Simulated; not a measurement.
**NaHf6: from a guess to a relaxed structure**

The task: take a trial cell of NaHf6 to zero force and stress.

Computed with an electronic-structure code (DFT PBE, scalar-relativistic, plane waves, PAW, unless a step's input says otherwise).

## (1) Starting point

It takes space group Pm-3m (No. 221, cubic). Conventional cell: a = 5.093 Å, b = 5.093 Å, c = 5.093 Å, α = 90.00°, β = 90.00°, γ = 90.00°. Na (site symmetry m-3m) has 24 Hf at 3.74 Å as nearest neighbours. Around Hf (site symmetry 4mm) lie 5 Hf at 2.04 to 2.16 Å.

Structure file:

```xyz
7
Lattice="5.0930 0.0000 0.0000 0.0000 5.0930 0.0000 0.0000 0.0000 5.0930" Properties=species:S:1:pos:R:3 pbc="T T T"
Na    2.5465    2.5465    2.5465
Hf    0.0000    0.0000    1.5248
Hf    0.0000    0.0000    3.5681
Hf    1.5248    0.0000    0.0000
Hf    3.5681    0.0000    0.0000
Hf    0.0000    1.5248    0.0000
Hf    0.0000    3.5681    0.0000
```

The cell is invented: species swapped into a database cell of SmB6 (Pm-3m, No. 221), with Na on the Sm sites and Hf on the B sites. Lengths come from tabulated atomic sizes and are only a guess.

## (2) Probe: one point on a coarse mesh

input.yaml reads:

```yaml
crystal:
  lattice:
    - [5.09297917, 0.0, 0.0]
    - [0.0, 5.09297917, 0.0]
    - [0.0, 0.0, 5.09297917]
  atoms:
    - { symbol: Na, position: [0.5, 0.5, 0.5] }
    - { symbol: Hf, position: [0.0, 0.0, 0.2994] }
    - { symbol: Hf, position: [0.0, 0.0, 0.7006] }
    - { symbol: Hf, position: [0.2994, 0.0, 0.0] }
    - { symbol: Hf, position: [0.7006, 0.0, 0.0] }
    - { symbol: Hf, position: [0.0, 0.2994, 0.0] }
    - { symbol: Hf, position: [0.0, 0.7006, 0.0] }
basis:
  ecutwfc: 420
kpoints:
  mp_grid: { grid: [4, 4, 4] }
hamiltonian:
  xc: pbe
scf:
  occupations: { method: gaussian, width: 0.1 }
  lower_state_search: "off"
output:
  forces: true
  stress: true
  eigenvalues: true
```

The run is started by

```sh
> dft run input.yaml --threads 1 --pin off --max-ram 2048MiB --backend cpu --events-out ev --progress --plain --runs-dir out
```

What it wrote, shortened:

```text
[...]
SCF converged after 10 iterations
Free energy (F): -95762.430233 eV
[...]
E sigma→0 (E₀):  -95762.405566 eV
Entropy (-TS):   -0.049334 eV (-7.048 meV/atom)
Fermi energy:    20.103542 eV
[...]
--- Forces (eV/Å), atoms counted from 1 ---
  atom   1  Na    -0.00000000     0.00000000     0.00000000
  atom   2  Hf     0.00000000     0.00000000    16.84260686
  atom   3  Hf     0.00000000     0.00000000   -16.84260686
  atom   4  Hf    16.84260686     0.00000000     0.00000000
  atom   5  Hf   -16.84260686    -0.00000000     0.00000000
  atom   6  Hf     0.00000000    16.84260686     0.00000000
  atom   7  Hf    -0.00000000   -16.84260686     0.00000000
[...]
--- Stress (GPa, compression-positive) ---
      137.339271      -0.000000       0.000000
        0.000000     137.339271       0.000000
        0.000000       0.000000     137.339271
  P = ⅓ Tr σ = 137.3393 GPa (1373.393 kbar)
--- Band table (eV; the first three rows and the last of 10) ---
[...]
```

It took 12 s on 1 thread of Arm Neoverse V2, shared host; peak memory 0.43 GiB.

Read-out: pressure 137.3 GPa, largest force 16.84 eV/Å, gap on this mesh none (metal). A cheap, loose relaxation comes first.

## (3) Coarse relaxation

input.yaml, as its differences from that of step 2:

```diff
@@ -26 +26,6 @@
   eigenvalues: true
+relax:
+  adjacent_minimum: "off"
+  f_tol: 0.04
+  max_steps: 70
+  cell: { stress_tol: 0.4 }
```

The run is started by

```sh
> dft run input.yaml --threads 1 --pin off --max-ram 2048MiB --backend cpu --events-out ev --progress --plain --runs-dir out
```

What it wrote:

```text
Warning: RAYON_NUM_THREADS=1 ignored (pool sized by the plan → 1); use --threads N
Engine: dft, aarch64-unknown-linux-gnu
Pseudopotentials: kind: paw
Pseudopotential: Na, paw, valence charge 9, recommended cutoff 420 eV (normal), Na.paw
Pseudopotential: Hf, paw, valence charge 26, recommended cutoff 420 eV (normal), Hf.paw
Functional definition: PBE
  parameter kappa = 0.804
  parameter beta = 0.06672455060314922
  exchange = pbe_x(kappa = kappa, mu = beta*pi^2/3)
  correlation = pbe_c(beta = beta)
Crystal: 7 atoms, lattice volume = 132.104 Å³
Basis set: ecut = 420 eV, 2553 PW (Γ), exchange–correlation on 72×72×72 points (8 copies of the dense FFT grid, shifted against one another)
Bands: 99, of which v1, the nominal top of the filled ones, is band 83 counted from 1 (82 counted from 0)
Symmetry: 48 space group operations
Space group: Pm-3m (ITA 221), of the structure as read, at distance tolerance 5.1e-5 Å
k-points: 10 of 64
Non-local potential: Na, projectors of the file, l = 0: 3, l = 1: 2, l = 2: 1
Non-local potential: Hf, projectors of the file, l = 0: 3, l = 1: 2, l = 2: 2, l = 3: 3
PAW form: soft (Blöchl's): semilocal exchange-correlation on the pseudo side does not see the compensation charge
PAW one-centre angular grid: Na, 110 points (default); XC on 64 Gauss nodes
PAW one-centre angular grid: Hf, 590 points (default); XC on 64 Gauss nodes
Initial density: superposition of atomic densities (neutral atoms: chi_scale 0, normalization atom), corrected by the library's trained network
Initial wavefunctions: pseudopotential atomic-orbital guess
Functional: x = pbe(κ = 0.804, μ = 0.2195149727645171), c = pbe(β = 0.06672455060314922)
SCF iter   1: F=—  HF=-95762.989695 eV  |F-HF|=—  |Δ(HF+E_count)|=         —  Δρ=4.35e-2  dr2=2.07e0  ethr=1.77e-3  ⟨swp⟩=7.4  Hψ=4912  notcnv=0  defer=3
preconditioner: auto → LDOS  [metal: Δε(μ)=0.011 eV  Ē_g=18.865 eV  σ=0.100 eV  W_gap=0.06  n_scr=56 (ndim 8)  ℏωp=39.7 eV  f_vac=0.217  D(μ)=9.16/eV (n_scr^D=92)  β→1.0]
SCF iter   2: F=—  HF=-95762.408529 eV  |F-HF|=—  |Δ(HF+E_count)|=   5.81e-1  Δρ=1.93e-2  dr2=4.45e-1  ethr=1.26e-3  ⟨swp⟩=4.5  Hψ=2302  notcnv=0  defer=73
SCF iter   3: F=—  HF=-95762.438085 eV  |F-HF|=—  |Δ(HF+E_count)|=   2.96e-2  Δρ=1.05e-2  dr2=1.69e-1  ethr=2.70e-4  ⟨swp⟩=3.2  Hψ=2173  notcnv=0  defer=73
SCF iter   4: F=—  HF=-95762.430838 eV  |F-HF|=—  |Δ(HF+E_count)|=   7.25e-3  Δρ=4.63e-3  dr2=4.43e-2  ethr=1.02e-4  ⟨swp⟩=2.5  Hψ=1777  notcnv=0  defer=73
SCF iter   5: F=—  HF=-95762.434228 eV  |F-HF|=—  |Δ(HF+E_count)|=   3.39e-3  Δρ=2.34e-3  dr2=6.59e-3  ethr=2.69e-5  ⟨swp⟩=2.8  Hψ=2001  notcnv=0  defer=73
SCF iter   6: F=—  HF=-95762.429763 eV  |F-HF|=—  |Δ(HF+E_count)|=   4.46e-3  Δρ=6.40e-4  dr2=8.13e-4  ethr=3.99e-6  ⟨swp⟩=3.3  Hψ=2059  notcnv=0  defer=73
SCF iter   7: F=—  HF=-95762.430125 eV  |F-HF|=—  |Δ(HF+E_count)|=   3.62e-4  Δρ=2.13e-4  dr2=8.82e-5  ethr=4.93e-7  ⟨swp⟩=4.0  Hψ=1942  notcnv=0  defer=73
SCF iter   8: F=—  HF=-95762.430227 eV  |F-HF|=—  |Δ(HF+E_count)|=   1.01e-4  Δρ=6.05e-5  dr2=4.81e-6  ethr=5.35e-8  ⟨swp⟩=6.0  Hψ=2926  notcnv=0  defer=73
SCF iter   9: F=—  HF=-95762.430233 eV  |F-HF|=—  |Δ(HF+E_count)|=   6.30e-6  Δρ=2.77e-5  dr2=5.00e-7  ethr=2.91e-9  ⟨swp⟩=4.6  Hψ=2594  notcnv=0  defer=73
SCF iter  10: F=-95762.430233 eV  HF=-95762.430233 eV  |F-HF|=5.36e-8  |Δ(HF+E_count)|=   4.03e-7  Δρ=9.09e-6  dr2=4.91e-8  ethr=6.06e-11  ⟨swp⟩=25.3  Hψ=10942  notcnv=0
SCF 1 converged in 10 iterations: F = -95762.430233 eV  dr2 = 4.91e-8
relax step   1: F+E_penalty+E_count = -95762.43023330 eV  Δ(F+E_penalty+E_count) = +0.000e0 eV  max|allowed force component| = 1.684e1 eV/Å  Δτ_max = 0.0000 Å  P = +137.339 GPa  Ω = 132.104 Å³  (10 SCF iters, dr2 threshold 1.00e-7 eV, accepted)
[... from here on, the SCF cycles and remarks between the steps are left out ...]
relax step   2: F+E_penalty+E_count = -95779.16101153 eV  Δ(F+E_penalty+E_count) = -1.673e1 eV  max|allowed force component| = 6.101e-1 eV/Å  Δτ_max = 0.0751 Å  P = +77.551 GPa  Ω = 152.852 Å³  energy of the carried Pulay correction = -9.958e-2 eV  (9 SCF iters, dr2 threshold 7.00e-7 eV, accepted)
relax step   3: F+E_penalty+E_count = -95787.49369082 eV  Δ(F+E_penalty+E_count) = -8.333e0 eV  max|allowed force component| = 1.106e0 eV/Å  Δτ_max = 0.0140 Å  P = +47.517 GPa  Ω = 175.186 Å³  energy of the carried Pulay correction = -1.919e-1 eV  (9 SCF iters, dr2 threshold 7.00e-7 eV, accepted)
relax step   4: F+E_penalty+E_count = -95792.95260839 eV  Δ(F+E_penalty+E_count) = -5.459e0 eV  max|allowed force component| = 1.284e-1 eV/Å  Δτ_max = 0.0006 Å  P = +26.798 GPa  Ω = 199.560 Å³  energy of the carried Pulay correction = -2.787e-1 eV  (9 SCF iters, dr2 threshold 7.00e-7 eV, accepted)
relax step   5: F+E_penalty+E_count = -95795.99402434 eV  Δ(F+E_penalty+E_count) = -3.041e0 eV  max|allowed force component| = 9.433e-1 eV/Å  Δτ_max = 0.0060 Å  P = +10.788 GPa  Ω = 226.093 Å³  energy of the carried Pulay correction = -3.603e-1 eV  (8 SCF iters, dr2 threshold 7.00e-7 eV, accepted)
relax step   6: F+E_penalty+E_count = -95796.66939461 eV  Δ(F+E_penalty+E_count) = -6.754e-1 eV  max|allowed force component| = 9.865e-1 eV/Å  Δτ_max = 0.0138 Å  P = -1.831 GPa  Ω = 249.784 Å³  energy of the carried Pulay correction = -4.240e-1 eV  (8 SCF iters, dr2 threshold 7.00e-7 eV, accepted)
relax step   7: F+E_penalty+E_count = -95796.71810062 eV  Δ(F+E_penalty+E_count) = -4.871e-2 eV  max|allowed force component| = 6.409e-1 eV/Å  Δτ_max = 0.0044 Å  P = -0.365 GPa  Ω = 247.419 Å³  energy of the carried Pulay correction = -4.179e-1 eV  (7 SCF iters, dr2 threshold 7.00e-7 eV, accepted)
relax step   8: F+E_penalty+E_count = -95796.74357394 eV  Δ(F+E_penalty+E_count) = -2.547e-2 eV  max|allowed force component| = 1.732e-2 eV/Å  Δτ_max = 0.0106 Å  P = +0.118 GPa  Ω = 247.555 Å³  energy of the carried Pulay correction = -4.183e-1 eV  (6 SCF iters, dr2 threshold 7.00e-7 eV, accepted)
relax step   9: F+E_penalty+E_count = -95798.71507217 eV  Δ(F+E_penalty+E_count) = -1.971e0 eV  max|allowed force component| = 2.627e-2 eV/Å  Δτ_max = 0.0000 Å  P = +10.634 GPa  Ω = 247.555 Å³  stress off target by 1.06e1 GPa  SCF on the basis re-selected at this cell (its energy is not comparable with the rows above)  (10 SCF iters)
relax step  10: F+E_penalty+E_count = -95799.98877748 eV  Δ(F+E_penalty+E_count) = -1.274e0 eV  max|allowed force component| = 6.414e-2 eV/Å  Δτ_max = 0.0213 Å  P = +6.160 GPa  Ω = 272.384 Å³  energy of the carried Pulay correction = -6.409e-3 eV  (8 SCF iters, dr2 threshold 7.00e-7 eV, accepted)
relax step  11: F+E_penalty+E_count = -95800.87014900 eV  Δ(F+E_penalty+E_count) = -8.814e-1 eV  max|allowed force component| = 2.987e-1 eV/Å  Δτ_max = 0.0255 Å  P = +2.363 GPa  Ω = 305.762 Å³  energy of the carried Pulay correction = -1.655e-2 eV  (9 SCF iters, dr2 threshold 7.00e-7 eV, accepted)
relax step  12: F+E_penalty+E_count = -95801.18522054 eV  Δ(F+E_penalty+E_count) = -3.151e-1 eV  max|allowed force component| = 2.632e-1 eV/Å  Δτ_max = 0.0489 Å  P = +0.630 GPa  Ω = 341.762 Å³  energy of the carried Pulay correction = -2.923e-2 eV  (8 SCF iters, dr2 threshold 7.00e-7 eV, accepted)
relax step  13: F+E_penalty+E_count = -95801.19557938 eV  Δ(F+E_penalty+E_count) = -1.036e-2 eV  max|allowed force component| = 7.298e-2 eV/Å  Δτ_max = 0.0008 Å  P = +0.114 GPa  Ω = 346.506 Å³  energy of the carried Pulay correction = -3.099e-2 eV  (7 SCF iters, dr2 threshold 7.00e-7 eV, accepted)
relax step  14: F+E_penalty+E_count = -95801.19611821 eV  Δ(F+E_penalty+E_count) = -5.388e-4 eV  max|allowed force component| = 8.953e-3 eV/Å  Δτ_max = 0.0021 Å  P = -0.003 GPa  Ω = 346.791 Å³  energy of the carried Pulay correction = -3.110e-2 eV  (6 SCF iters, dr2 threshold 3.33e-7 eV, accepted)
relax step  15: F+E_penalty+E_count = -95801.26367511 eV  Δ(F+E_penalty+E_count) = -6.756e-2 eV  max|allowed force component| = 2.421e-2 eV/Å  Δτ_max = 0.0000 Å  P = +0.341 GPa  Ω = 346.791 Å³  stress off target by 3.41e-1 GPa  SCF on the basis re-selected at this cell (its energy is not comparable with the rows above)  (9 SCF iters)
basis re-selected at this cell: Δ(F+E_penalty+E_count) = -6.756e-2 eV, ΔP = +0.344 GPa vs the last step (what re-selecting the basis moved, of the pressure what is left beyond the Pulay correction that the steps carried, after the strain that the cell walked since its last selection, with what the two solves' SCF thresholds leave and, on support functions, any second-order correction that the steps lacked; it is no measure of the basis error at this ecutwfc). The dense FFT grid was sized anew with the basis: this SCF ran on 48×48×48 points, the steps before it on 45×45×45, so part of this shift can come from that change (see relax.cell in the input reference). This SCF's stress stands 3.41e-1 GPa from its target on what of the cell is left free (relax.cell.stress_tol is 4.00e-1 GPa) and its largest allowed force component is 2.42e-2 eV/Å (relax.f_tol is 4.00e-2 eV/Å): within both
SCF converged after 9 iterations
Free energy (F): -95801.263675 eV
Harris-Foulkes:  -95801.263675 eV  (|F-HF|=5.82e-11)
Internal energy: -95801.212028 eV  (E = F + TS)
E sigma→0 (E₀):  -95801.237851 eV
Entropy (-TS):   -0.051648 eV (-7.378 meV/atom)
Fermi energy:    6.112271 eV
--- Per-component energies (eV) ---
  E_band       = -2119.553915
  E_kinetic    = 2679.194677
  E_local      = -61079.343582  (includes V_loc(G=0)·N_el)
  E_nonlocal   = -7348.991251
  E_hartree    = 28396.800153
  E_xc         = -1835.256731
  E_vxc        = -1640.459954  (∫ρ·V_xc dr)
  E_paw        = -41835.199653  (= ΣΔE_a)
  E_vpaw       = 8476.452480  (= ΣTr[D̂ρ^β])
  E_aug_tail   = -0.000038  (compensation charges beyond the density's cutoff)
  E_ewald      = -14778.415602
  E_smearing   = -0.051648  (= −TS)
  E_closure    = 0.000000  (closes the sum)
  Σ components = -95801.263675   (vs F -95801.263675, Δ=0.00e0)
--- Forces (eV/Å), atoms counted from 1 ---
  atom   1  Na     0.00000000     0.00000000    -0.00000000
  atom   2  Hf     0.00000000    -0.00000000    -0.02421154
  atom   3  Hf    -0.00000000     0.00000000     0.02421154
  atom   4  Hf    -0.02421154    -0.00000000    -0.00000000
  atom   5  Hf     0.02421154     0.00000000     0.00000000
  atom   6  Hf    -0.00000000    -0.02421154    -0.00000000
  atom   7  Hf     0.00000000     0.02421154     0.00000000
  max |Σ_I F_I| component: 3.40e-18 eV/Å
--- Stress (GPa, compression-positive) ---
        0.340622      -0.000000       0.000000
       -0.000000       0.340622      -0.000000
        0.000000      -0.000000       0.340622
  P = ⅓ Tr σ = 0.3406 GPa (3.406 kbar)
--- Band table (eV; the first three rows and the last of 10) ---
  k-point 0: bands = ["-55.7895", "-55.6917", "-55.6917", "-55.6917", "-55.6746", "-55.6746", "-47.5630", "-25.1945", "-24.7241", "-24.7241", "-24.7241", "-24.6858", "-24.6858", "-24.6858", "-24.3648", "-24.3648", "-24.3648", "-24.3111", "-24.3111", "-24.0875", "-24.0875", "-24.0875", "-24.0002", "-24.0002", "-24.0002", "-19.4692", "-19.4692", "-19.4692", "-5.7583", "-5.7305", "-5.7305", "-5.7305", "-5.7297", "-5.7297", "-5.7245", "-5.7245", "-5.7245", "-5.7172", "-5.7138", "-5.7138", "-5.7138", "-5.7092", "-5.7092", "-5.7092", "-5.7079", "-5.7079", "-5.7079", "-5.6929", "-5.6929", "-5.6929", "-5.6911", "-5.6911", "-5.6911", "-5.6807", "-5.6807", "-5.6693", "-5.6693", "-5.6693", "-5.6651", "-5.6651", "-5.6651", "-5.6571", "-5.6571", "-5.6571", "-5.6453", "-5.6453", "-5.6387", "-5.6376", "-5.6376", "-5.6376", "0.9820", "3.7783", "4.5851", "4.5851", "4.5851", "4.6220", "4.6220", "5.5886", "5.7530", "5.7530", "5.7530", "6.0327", "6.0327", "6.0327", "6.5015", "6.5015", "6.9863", "6.9863", "6.9863", "7.2809", "7.5702", "7.5702", "7.5702", "8.3086", "8.3086", "8.3086", "9.3372", "9.8582", "9.8582"]
[... 3 lines left out ...]
--- Relaxed structure (13 steps of the walk, 13 accepted, 2 SCFs on fresh bases) ---
  F+E_penalty+E_count = -95801.26367511 eV   max|allowed force component| = 2.421e-2 eV/Å   (the final SCF, on the basis selected at the relaxed cell)
  cell:  # Å, volume = 346.7905 Å³
    - [7.025691604578265, 1.0508355259062854e-32, 2.832721959869559e-33]
    - [3.831798118520438e-33, 7.025691604578265, -5.135813185032629e-34]
    - [1.805559322863033e-33, -1.0271626370065257e-33, 7.025691604578265]
  atoms:
    - { symbol: Na, position: [0.5, 0.5, 0.5] }
    - { symbol: Hf, position: [-2.7461742053547413e-18, -2.2839167532905997e-18, 0.28645233292436517] }
    - { symbol: Hf, position: [-2.7461742053547413e-18, -2.2839167532905997e-18, 0.7135476670756348] }
    - { symbol: Hf, position: [0.28645233292436517, -2.2839167532906e-18, -1.484089714521721e-18] }
    - { symbol: Hf, position: [0.7135476670756348, -2.2839167532905997e-18, -1.484089714521721e-18] }
    - { symbol: Hf, position: [-2.7461742053547417e-18, 0.28645233292436517, -1.484089714521721e-18] }
    - { symbol: Hf, position: [-2.7461742053547417e-18, 0.7135476670756348, -1.484089714521721e-18] }
```

It took 3.2 min on 1 thread of Arm Neoverse V2, shared host; peak memory 0.65 GiB.

Step by step:

```csv
step,E - E(step 1) (eV/cell),largest force component (eV/Å),pressure (GPa),volume (Å³)
1,0.0000,16.8426,137.34,132.10
2,-16.7308,0.6101,77.55,152.85
3,-25.0635,1.1059,47.52,175.19
4,-30.5224,0.1284,26.80,199.56
5,-33.5638,0.9433,10.79,226.09
6,-34.2392,0.9865,-1.83,249.78
7,-34.2879,0.6409,-0.37,247.42
8,-34.3133,0.0173,0.12,247.56
9,-36.2848,0.0263,10.63,247.56
10,-37.5585,0.0641,6.16,272.38
11,-38.4399,0.2987,2.36,305.76
12,-38.7550,0.2632,0.63,341.76
13,-38.7653,0.0730,0.11,346.51
14,-38.7659,0.0090,0.00,346.79
15,-38.8334,0.0242,0.34,346.79
```

Step 1 is the start. Steps 9, 15 each repeat the geometry before them on a plane-wave basis chosen anew, so the energy can jump there without any move.

|  | before | after | change |
| --- | --- | --- | --- |
| a (Å) | 5.093 | 7.026 | +37.9 % |
| b (Å) | 5.093 | 7.026 | +37.9 % |
| c (Å) | 5.093 | 7.026 | +37.9 % |
| volume (Å³/atom) | 18.87 | 49.54 | +162.5 % |
| shortest distance (Å) | 2.043 | 2.846 | +39.3 % |
| space group (0.01 Å) | Pm-3m | Pm-3m | same |

The run keeps the 48 symmetry operations of the start, so it could not have lowered the symmetry.

[end of part 1 of 3]
